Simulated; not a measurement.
# H4NCl: one candidate structure, part 3 of 4

Aim: relax H4NCl from this start, scheelite type (I4_1/a, No. 88), and see where it ends.

DFT PBE, scalar-relativistic, plane waves, PAW. Earlier steps stand in the parts before.

### 4 Relaxing cell and atoms

input.yaml reads:

```yaml
crystal:
  lattice:
    - [-2.3908205774, 2.3908205774, 5.0223937491]
    - [2.3908205774, -2.3908205774, 5.0223937491]
    - [2.3908205774, 2.3908205774, -5.0223937491]
  atoms:
    - { symbol: H, position: [0.6189186433, 0.4403496931, 0.1785689503] }
    - { symbol: H, position: [0.1903496931, 0.5117807428, 0.3214310497] }
    - { symbol: H, position: [0.2617807428, 0.4403496931, 0.8214310497] }
    - { symbol: H, position: [0.1903496931, 0.8689186433, 0.6785689503] }
    - { symbol: H, position: [0.1310813567, 0.8096503069, 0.3214310497] }
    - { symbol: H, position: [0.5596503069, 0.7382192572, 0.1785689503] }
    - { symbol: H, position: [0.4882192572, 0.8096503069, 0.6785689503] }
    - { symbol: H, position: [0.5596503069, 0.3810813567, 0.8214310497] }
    - { symbol: "N", position: [0.25, 0.75, 0.5] }
    - { symbol: "N", position: [0.5, 0.5, 0.0] }
    - { symbol: Cl, position: [0.75, 0.25, 0.5] }
    - { symbol: Cl, position: [0.0, 0.0, 0.0] }
basis:
  ecutwfc: 420
kpoints:
  mp_grid: { grid: [8, 8, 8] }
hamiltonian:
  xc: pbe
scf:
  occupations: { method: gaussian, width: 0.02 }
output:
  forces: true
  stress: true
  eigenvalues: true
relax:
  adjacent_minimum: "off"
  f_tol: 0.01
  max_steps: 80
  cell: { stress_tol: 0.05 }
```

On the command line:

```
$ dft run input.yaml --threads 1 --pin off --max-ram 2560MiB --backend cpu --events-out ev --progress --plain --runs-dir out
```

The program printed:

```text
Warning: RAYON_NUM_THREADS=1 ignored (pool sized by the plan → 1); use --threads N
Engine: dft, aarch64-unknown-linux-gnu
Pseudopotentials: kind: paw
Pseudopotential: H, paw, valence charge 1, recommended cutoff 420 eV (normal), H.paw
Pseudopotential: N, paw, valence charge 5, recommended cutoff 420 eV (normal), N.paw
Pseudopotential: Cl, paw, valence charge 7, recommended cutoff 420 eV (normal), Cl.paw
Functional definition: PBE
  parameter kappa = 0.804
  parameter beta = 0.06672455060314922
  exchange = pbe_x(kappa = kappa, mu = beta*pi^2/3)
  correlation = pbe_c(beta = beta)
Crystal: 12 atoms, lattice volume = 114.832 Å³
Basis set: ecut = 420 eV, 2201 PW (Γ), exchange–correlation on 90×90×90 points (8 copies of the dense FFT grid, shifted against one another)
Bands: 28, of which v1, the nominal top of the filled ones, is band 16 counted from 1 (15 counted from 0)
Symmetry: 16 space group operations
Space group: I41/amd (ITA 141), of the structure as read, at distance tolerance 4.9e-5 Å
k-points: 59 of 512
Non-local potential: H, projectors of the file, l = 0: 2, l = 1: 1
Non-local potential: N, projectors of the file, l = 0: 2, l = 1: 2, l = 2: 1
Non-local potential: Cl, projectors of the file, l = 0: 2, l = 1: 2, l = 2: 2
PAW form: soft (Blöchl's): semilocal exchange-correlation on the pseudo side does not see the compensation charge
PAW one-centre angular grid: H, 110 points (default); XC on 64 Gauss nodes
PAW one-centre angular grid: N, 110 points (default); XC on 64 Gauss nodes
PAW one-centre angular grid: Cl, 110 points (default); XC on 64 Gauss nodes
Initial density: superposition of atomic densities (neutral atoms: chi_scale 0, normalization atom), corrected by the library's trained network
Initial wavefunctions: pseudopotential atomic-orbital guess
Functional: x = pbe(κ = 0.804, μ = 0.2195149727645171), c = pbe(β = 0.06672455060314922)
SCF iter   1: F=—  HF=-3060.595468 eV  |F-HF|=—  |Δ(HF+E_count)|=         —  Δρ=2.64e-3  dr2=1.43e-2  ethr=1.77e-3  ⟨swp⟩=6.2  Hψ=8038  notcnv=0  defer=16
preconditioner: auto → none  [insulator: Δε(μ)=4.287 eV  Ē_g=15.803 eV  σ=0.020 eV  W_gap=1.00  n_scr=14 (ndim 8)  ℏωp=19.6 eV  f_vac=0.007  D(μ)=0.00/eV (n_scr^D=0)  ε∞_Penn≈2.5]
SCF iter   2: F=—  HF=-3060.590307 eV  |F-HF|=—  |Δ(HF+E_count)|=   5.16e-3  Δρ=1.06e-3  dr2=1.95e-3  ethr=4.47e-5  ⟨swp⟩=2.6  Hψ=3281  notcnv=0  defer=318
SCF iter   3: F=—  HF=-3060.588987 eV  |F-HF|=—  |Δ(HF+E_count)|=   1.32e-3  Δρ=2.30e-4  dr2=4.63e-5  ethr=6.11e-6  ⟨swp⟩=2.2  Hψ=2426  notcnv=0  defer=318
SCF iter   4: F=—  HF=-3060.588991 eV  |F-HF|=—  |Δ(HF+E_count)|=   3.14e-6  Δρ=4.08e-5  dr2=1.62e-6  ethr=1.45e-7  ⟨swp⟩=2.0  Hψ=2206  notcnv=0  defer=318
iter 5 did not close the SCF: its close was put off for the readings that it lacked (scf_convergence_deferred on its scf_iter line)
SCF iter   5: F=-3060.588991 eV  HF=-3060.588991 eV  |F-HF|=8.14e-9  |Δ(HF+E_count)|=   2.19e-7  Δρ=6.10e-6  dr2=3.13e-8  ethr=5.05e-9  ⟨swp⟩=2.2  Hψ=1822  notcnv=0  defer=318
SCF iter   6: F=-3060.588991 eV  HF=-3060.588991 eV  |F-HF|=6.78e-11  |Δ(HF+E_count)|=   1.94e-8  Δρ=5.70e-7  dr2=2.68e-10  ethr=9.77e-11  ⟨swp⟩=7.7  Hψ=7805  notcnv=0
SCF 1 converged in 6 iterations: F = -3060.588991 eV  dr2 = 2.68e-10
relax step   1: F+E_penalty+E_count = -3060.58899077 eV  Δ(F+E_penalty+E_count) = +0.000e0 eV  max|allowed force component| = 3.751e-2 eV/Å  Δτ_max = 0.0000 Å  P = -0.008 GPa  Ω = 114.832 Å³  (6 SCF iters, dr2 threshold 1.00e-7 eV, accepted)
Crystal: 12 atoms, lattice volume = 115.638 Å³
Basis set: ecut = 420 eV, 2221 PW (Γ), exchange–correlation on 90×90×90 points (8 copies of the dense FFT grid, shifted against one another)
Initial density: handed on by an earlier stage of this run
Initial wavefunctions: those handed on with the density
iter 1 solved again at ethr=1.69e-6 eV; its pass at ethr=3.10e-3 eV (dr2=5.42e-4 eV) is discarded
SCF iter   1: F=—  HF=-3060.587817 eV  |F-HF|=—  |Δ(HF+E_count)|=         —  Δρ=6.95e-4  dr2=5.17e-4  ethr=1.69e-6  ⟨swp⟩=2.1  Hψ=8263  notcnv=0
preconditioner: auto → none  [insulator: Δε(μ)=4.182 eV  Ē_g=15.777 eV  σ=0.020 eV  W_gap=1.00  n_scr=14 (ndim 8)  ℏωp=19.5 eV  f_vac=0.009  D(μ)=0.00/eV (n_scr^D=0)  ε∞_Penn≈2.5]
SCF iter   2: F=—  HF=-3060.587758 eV  |F-HF|=—  |Δ(HF+E_count)|=   5.86e-5  Δρ=3.49e-4  dr2=1.10e-4  ethr=1.62e-6  ⟨swp⟩=1.0  Hψ=1653  notcnv=0
SCF iter   3: F=—  HF=-3060.587758 eV  |F-HF|=—  |Δ(HF+E_count)|=   1.06e-7  Δρ=3.37e-5  dr2=6.15e-7  ethr=3.43e-7  ⟨swp⟩=2.1  Hψ=2603  notcnv=0
SCF iter   4: F=—  HF=-3060.587749 eV  |F-HF|=—  |Δ(HF+E_count)|=   8.94e-6  Δρ=6.17e-6  dr2=5.57e-8  ethr=1.92e-9  ⟨swp⟩=2.9  Hψ=2681  notcnv=0
iter 5 did not close the SCF: its close was put off for the readings that it lacked (scf_convergence_deferred on its scf_iter line)
SCF iter   5: F=-3060.587749 eV  HF=-3060.587749 eV  |F-HF|=3.36e-10  |Δ(HF+E_count)|=   1.50e-8  Δρ=1.19e-6  dr2=1.96e-9  ethr=1.74e-10  ⟨swp⟩=3.0  Hψ=2487  notcnv=0
SCF iter   6: F=-3060.587749 eV  HF=-3060.587749 eV  |F-HF|=3.64e-12  |Δ(HF+E_count)|=  9.46e-10  Δρ=1.06e-7  dr2=8.51e-12  ethr=6.13e-12  ⟨swp⟩=1.4  Hψ=4730  notcnv=0
SCF 2 converged in 6 iterations: F = -3060.587749 eV  dr2 = 8.51e-12
relax step   2: F+E_penalty+E_count = -3060.58774915 eV  Δ(F+E_penalty+E_count) = +1.242e-3 eV  max|allowed force component| = 1.032e-2 eV/Å  Δτ_max = 0.0039 Å  P = -0.086 GPa  Ω = 115.638 Å³  energy of the carried Pulay correction = -1.832e-3 eV  (6 SCF iters, dr2 threshold 8.79e-8 eV, accepted)
Crystal: 12 atoms, lattice volume = 115.458 Å³
iter 1 solved again at ethr=2.14e-7 eV; its pass at ethr=3.10e-3 eV (dr2=6.84e-5 eV) is discarded
SCF iter   1: F=—  HF=-3060.588280 eV  |F-HF|=—  |Δ(HF+E_count)|=         —  Δρ=2.55e-4  dr2=7.29e-5  ethr=2.14e-7  ⟨swp⟩=2.1  Hψ=7313  notcnv=0
preconditioner: auto → none  [insulator: Δε(μ)=4.168 eV  Ē_g=15.785 eV  σ=0.020 eV  W_gap=1.00  n_scr=14 (ndim 8)  ℏωp=19.5 eV  f_vac=0.008  D(μ)=0.00/eV (n_scr^D=0)  ε∞_Penn≈2.5]
SCF iter   2: F=—  HF=-3060.588265 eV  |F-HF|=—  |Δ(HF+E_count)|=   1.55e-5  Δρ=1.04e-4  dr2=1.08e-5  ethr=2.14e-7  ⟨swp⟩=2.1  Hψ=2254  notcnv=0
SCF iter   3: F=—  HF=-3060.588252 eV  |F-HF|=—  |Δ(HF+E_count)|=   1.28e-5  Δρ=1.72e-5  dr2=1.75e-7  ethr=3.37e-8  ⟨swp⟩=2.7  Hψ=2543  notcnv=0
iter 4 did not close the SCF: its close was put off for the readings that it lacked (scf_convergence_deferred on its scf_iter line)
SCF iter   4: F=-3060.588252 eV  HF=-3060.588252 eV  |F-HF|=9.03e-10  |Δ(HF+E_count)|=   1.21e-7  Δρ=1.34e-6  dr2=1.72e-9  ethr=5.47e-10  ⟨swp⟩=2.2  Hψ=2509  notcnv=0
iter 5 did not close the SCF: its close was put off for the readings that it lacked (scf_convergence_deferred on its scf_iter line)
SCF iter   5: F=-3060.588252 eV  HF=-3060.588252 eV  |F-HF|=6.82e-12  |Δ(HF+E_count)|=   1.39e-9  Δρ=1.61e-7  dr2=2.01e-11  ethr=5.36e-12  ⟨swp⟩=2.0  Hψ=2465  notcnv=0
SCF iter   6: F=-3060.588252 eV  HF=-3060.588252 eV  |F-HF|=9.09e-13  |Δ(HF+E_count)|=  1.46e-11  Δρ=1.86e-8  dr2=2.87e-13  ethr=1.00e-12  ⟨swp⟩=1.1  Hψ=3588  notcnv=0
SCF 3 converged in 6 iterations: F = -3060.588252 eV  dr2 = 2.87e-13
relax step   3: F+E_penalty+E_count = -3060.58825183 eV  Δ(F+E_penalty+E_count) = -5.027e-4 eV  max|allowed force component| = 4.824e-3 eV/Å  Δτ_max = 0.0010 Å  P = +0.000 GPa  Ω = 115.458 Å³  energy of the carried Pulay correction = -1.423e-3 eV  (6 SCF iters, dr2 threshold 2.65e-8 eV, accepted)
[... 11 lines left out ...]
relax step   4: F+E_penalty+E_count = -3060.58860118 eV  Δ(F+E_penalty+E_count) = -3.493e-4 eV  max|allowed force component| = 6.386e-3 eV/Å  Δτ_max = 0.0016 Å  P = +0.033 GPa  Ω = 115.330 Å³  energy of the carried Pulay correction = -1.132e-3 eV  (6 SCF iters, accepted)
[... 11 lines left out ...]
relax step   5: F+E_penalty+E_count = -3060.58878657 eV  Δ(F+E_penalty+E_count) = -1.854e-4 eV  max|allowed force component| = 4.441e-3 eV/Å  Δτ_max = 0.0016 Å  P = +0.025 GPa  Ω = 115.262 Å³  energy of the carried Pulay correction = -9.786e-4 eV  (6 SCF iters, accepted)
[... 16 lines left out ...]
relax step   6: F+E_penalty+E_count = -3060.58995711 eV  Δ(F+E_penalty+E_count) = -1.171e-3 eV  max|allowed force component| = 4.113e-3 eV/Å  Δτ_max = 0.0000 Å  P = +0.037 GPa  Ω = 115.262 Å³  stress off target by 5.34e-2 GPa  SCF on the basis re-selected at this cell (its energy is not comparable with the rows above)  (8 SCF iters)
[... 13 lines left out ...]
relax step   7: F+E_penalty+E_count = -3060.58994626 eV  Δ(F+E_penalty+E_count) = +1.085e-5 eV  max|allowed force component| = 1.762e-3 eV/Å  Δτ_max = 0.0011 Å  P = +0.008 GPa  Ω = 115.285 Å³  energy of the carried Pulay correction = -5.251e-5 eV  (6 SCF iters, dr2 threshold 7.13e-9 eV, accepted)
iter 1 solved again at ethr=3.99e-8 eV; its pass at ethr=3.10e-3 eV (dr2=1.28e-5 eV) is discarded
SCF iter   1: F=—  HF=-3060.589985 eV  |F-HF|=—  |Δ(HF+E_count)|=         —  Δρ=9.66e-6  dr2=1.05e-8  ethr=3.99e-8  ⟨swp⟩=3.5  Hψ=12948  notcnv=0
SCF iter   2: F=—  HF=-3060.589970 eV  |F-HF|=—  |Δ(HF+E_count)|=   1.48e-5  Δρ=4.90e-6  dr2=2.65e-9  ethr=3.27e-11  ⟨swp⟩=3.0  Hψ=2901  notcnv=0
iter 3 did not close the SCF: its close was put off for the readings that it lacked (scf_convergence_deferred on its scf_iter line)
SCF iter   3: F=-3060.589970 eV  HF=-3060.589970 eV  |F-HF|=5.78e-11  |Δ(HF+E_count)|=   1.67e-8  Δρ=3.47e-7  dr2=1.17e-10  ethr=8.27e-12  ⟨swp⟩=2.1  Hψ=2414  notcnv=0
iter 4 did not close the SCF: its close was put off for the readings that it lacked (scf_convergence_deferred on its scf_iter line)
SCF iter   4: F=-3060.589970 eV  HF=-3060.589970 eV  |F-HF|=2.73e-12  |Δ(HF+E_count)|=  8.64e-12  Δρ=8.61e-8  dr2=6.83e-12  ethr=1.00e-12  ⟨swp⟩=1.3  Hψ=1754  notcnv=0
iter 5 did not close the SCF: its close was put off for the readings that it lacked (scf_convergence_deferred on its scf_iter line)
SCF iter   5: F=-3060.589970 eV  HF=-3060.589970 eV  |F-HF|=4.55e-13  |Δ(HF+E_count)|=  4.55e-13  Δρ=1.11e-8  dr2=6.08e-14  ethr=1.00e-12  ⟨swp⟩=1.0  Hψ=1652  notcnv=0
iter 6 did not close the SCF: its close was put off for the readings that it lacked (scf_convergence_deferred on its scf_iter line)
SCF iter   6: F=-3060.589970 eV  HF=-3060.589970 eV  |F-HF|=0.00e0  |Δ(HF+E_count)|=  4.55e-13  Δρ=3.45e-9  dr2=1.01e-14  ethr=1.00e-12  ⟨swp⟩=1.0  Hψ=1652  notcnv=0
SCF iter   7: F=-3060.589970 eV  HF=-3060.589970 eV  |F-HF|=1.82e-12  |Δ(HF+E_count)|=  9.09e-13  Δρ=9.22e-10  dr2=9.15e-16  ethr=1.00e-12  ⟨swp⟩=1.6  Hψ=3617  notcnv=0
SCF 8 converged in 7 iterations: F = -3060.589970 eV  dr2 = 9.15e-16
relax step   8: F+E_penalty+E_count = -3060.58996978 eV  Δ(F+E_penalty+E_count) = -2.353e-5 eV  max|allowed force component| = 1.775e-3 eV/Å  Δτ_max = 0.0000 Å  P = +0.008 GPa  Ω = 115.285 Å³  stress off target by 1.18e-2 GPa  SCF on the basis re-selected at this cell (its energy is not comparable with the rows above)  (7 SCF iters)
basis re-selected at this cell: Δ(F+E_penalty+E_count) = -2.353e-5 eV, ΔP = -0.000 GPa vs the last step (what re-selecting the basis moved, of the pressure what is left beyond the Pulay correction that the steps carried, after the strain that the cell walked since its last selection, with what the two solves' SCF thresholds leave and, on support functions, any second-order correction that the steps lacked; it is no measure of the basis error at this ecutwfc). This SCF's stress stands 1.18e-2 GPa from its target on what of the cell is left free (relax.cell.stress_tol is 5.00e-2 GPa) and its largest allowed force component is 1.78e-3 eV/Å (relax.f_tol is 1.00e-2 eV/Å): within both
SCF converged after 7 iterations
Free energy (F): -3060.589970 eV
Harris-Foulkes:  -3060.589970 eV  (|F-HF|=1.82e-12)
Internal energy: -3060.589970 eV  (E = F + TS)
E sigma→0 (E₀):  -3060.589970 eV
Fermi energy:    3.133102 eV
--- Per-component energies (eV) ---
  E_band       = -195.003548
  E_kinetic    = 694.016174
  E_local      = -1291.172576  (includes V_loc(G=0)·N_el)
  E_nonlocal   = 161.781916
  E_hartree    = 383.010231
  E_xc         = -403.939444
  E_vxc        = -486.347021  (∫ρ·V_xc dr)
  E_paw        = -1579.220861  (= ΣΔE_a)
  E_vpaw       = -39.293216  (= ΣTr[D̂ρ^β])
  E_aug_tail   = -0.009286  (compensation charges beyond the density's cutoff)
  E_ewald      = -1025.056123
  E_smearing   = -0.000000  (= −TS)
  E_closure    = 0.000000  (closes the sum)
  Σ components = -3060.589970   (vs F -3060.589970, Δ=0.00e0)
--- Forces (eV/Å), atoms counted from 1 ---
  atom   1  H      0.00000000    -0.00083554    -0.00177534
  atom   2  H      0.00083554     0.00000000    -0.00177534
  atom   3  H      0.00000000     0.00083554    -0.00177534
  atom   4  H     -0.00083554    -0.00000000    -0.00177534
  atom   5  H      0.00000000     0.00083554     0.00177534
  atom   6  H     -0.00083554    -0.00000000     0.00177534
  atom   7  H     -0.00000000    -0.00083554     0.00177534
  atom   8  H      0.00083554     0.00000000     0.00177534
  atom   9  N     -0.00000000    -0.00000000     0.00000000
  atom  10  N      0.00000000    -0.00000000     0.00000000
  atom  11  Cl     0.00000000    -0.00000000     0.00000000
  atom  12  Cl     0.00000000    -0.00000000     0.00000000
  max |Σ_I F_I| component: 2.19e-17 eV/Å
--- Stress (GPa, compression-positive) ---
        0.011840       0.000000      -0.000000
        0.000000       0.011840      -0.000000
        0.000000       0.000000       0.001531
  P = ⅓ Tr σ = 0.0084 GPa (0.084 kbar)
--- Band table (eV; the first three rows and the last of 59) ---
  k-point 0: bands = ["-17.5526", "-17.2157", "-11.7397", "-11.1839", "-7.1414", "-6.8240", "-6.8240", "-6.6869", "-6.6869", "-6.5555", "-0.5959", "-0.0773", "-0.0773", "0.6069", "0.6069", "0.9842", "5.2238", "7.5010", "8.0856", "8.3078", "9.5412", "9.5412", "9.9471", "10.4521", "10.4521", "11.5742", "11.6873", "11.6873"]
  k-point 1: bands = ["-17.5340", "-17.2261", "-11.7477", "-11.2057", "-7.1222", "-6.8316", "-6.7959", "-6.7605", "-6.7005", "-6.4879", "-0.6102", "-0.1198", "-0.1175", "0.3751", "0.6605", "1.0164", "5.6913", "7.8320", "8.3097", "8.5112", "9.2362", "9.6377", "9.7787", "10.2789", "10.2973", "11.0955", "11.5385", "11.7454"]
  k-point 2: bands = ["-17.4851", "-17.2554", "-11.7380", "-11.2685", "-7.1144", "-6.9568", "-6.7963", "-6.7520", "-6.6651", "-6.4373", "-0.6087", "-0.2068", "-0.0996", "0.0467", "0.7628", "1.0423", "6.7329", "8.0577", "8.5490", "8.9892", "9.1113", "9.1117", "9.8664", "10.3424", "10.3974", "10.9015", "11.7622", "12.0767"]
  k-point 58: bands = ["-17.3817", "-17.3817", "-11.5435", "-11.5435", "-7.0132", "-7.0132", "-6.6771", "-6.6771", "-6.4997", "-6.4997", "-0.0719", "-0.0719", "-0.0687", "-0.0687", "0.7850", "0.7850", "6.6234", "6.6234", "7.8069", "7.8069", "7.8410", "7.8410", "11.3315", "11.3315", "11.3386", "11.3386", "12.1246", "12.1246"]
--- Relaxed structure (6 steps of the walk, 6 accepted, 2 SCFs on fresh bases) ---
  F+E_penalty+E_count = -3060.58996978 eV   max|allowed force component| = 1.775e-3 eV/Å   (the final SCF, on the basis selected at the relaxed cell)
  cell:  # Å, volume = 115.2851 Å³
    - [-2.4043079796083395, 2.4043079796083395, 4.985777138010531]
    - [2.4043079796083395, -2.4043079796083395, 4.985777138010531]
    - [2.4043079796083395, 2.4043079796083395, -4.985777138010531]
  atoms:
    - { symbol: H, position: [0.6171567472330152, 0.43984209204877583, 0.17731465518423933] }
    - { symbol: H, position: [0.18984209204877575, 0.5125274368645364, 0.32268534481576067] }
    - { symbol: H, position: [0.26252743686453645, 0.4398420920487757, 0.8226853448157606] }
    - { symbol: H, position: [0.18984209204877572, 0.8671567472330152, 0.6773146551842394] }
    - { symbol: H, position: [0.13284325276698492, 0.8101579079512242, 0.3226853448157606] }
    - { symbol: H, position: [0.5601579079512242, 0.7374725631354635, 0.1773146551842393] }
    - { symbol: H, position: [0.48747256313546355, 0.8101579079512242, 0.6773146551842393] }
    - { symbol: H, position: [0.5601579079512242, 0.3828432527669849, 0.8226853448157606] }
    - { symbol: N, position: [0.24999999999999992, 0.75, 0.49999999999999994] }
    - { symbol: N, position: [0.49999999999999994, 0.49999999999999994, -4.7238060174049236e-21] }
    - { symbol: Cl, position: [0.75, 0.24999999999999992, 0.49999999999999994] }
    - { symbol: Cl, position: [-1.9933703533015083e-20, 3.7696729879323884e-20, -4.723806017404517e-21] }
```

Wall time 79 s (1 thread of Arm Neoverse V1, shared host); peak memory 0.48 GiB.

Relaxation path:

```
step  energy from step 1 (eV/cell)  largest force component (eV/Å)  pressure (GPa)  volume (Å³)
   1                        0.0000                          0.0375           -0.01       114.83
   2                        0.0012                          0.0103           -0.09       115.64
   3                        0.0007                          0.0048            0.00       115.46
   4                        0.0004                          0.0064            0.03       115.33
   5                        0.0002                          0.0044            0.03       115.26
   6                       -0.0010                          0.0041            0.04       115.26
   7                       -0.0010                          0.0018            0.01       115.29
   8                       -0.0010                          0.0018            0.01       115.29
```

Step 1 is the start. Steps 6, 8 each repeat the geometry before them on a plane-wave basis chosen anew, so the energy can jump there without any move.

Lengths and angles in the start's conventional setting:

|  | before | after | change |
| --- | --- | --- | --- |
| a (Å) | 4.782 | 4.809 | +0.6 % |
| b (Å) | 4.782 | 4.809 | +0.6 % |
| c (Å) | 10.045 | 9.972 | -0.7 % |
| volume (Å³/atom) | 9.57 | 9.61 | +0.4 % |
| shortest distance (Å) | 1.043 | 1.043 | -0.1 % |
| space group (0.01 Å) | I4_1/amd | I4_1/amd | same |

Forces and stress were held to the start's 16 operations: a distortion of lower symmetry was not tested.

(Part 3 of 4 ends here.)
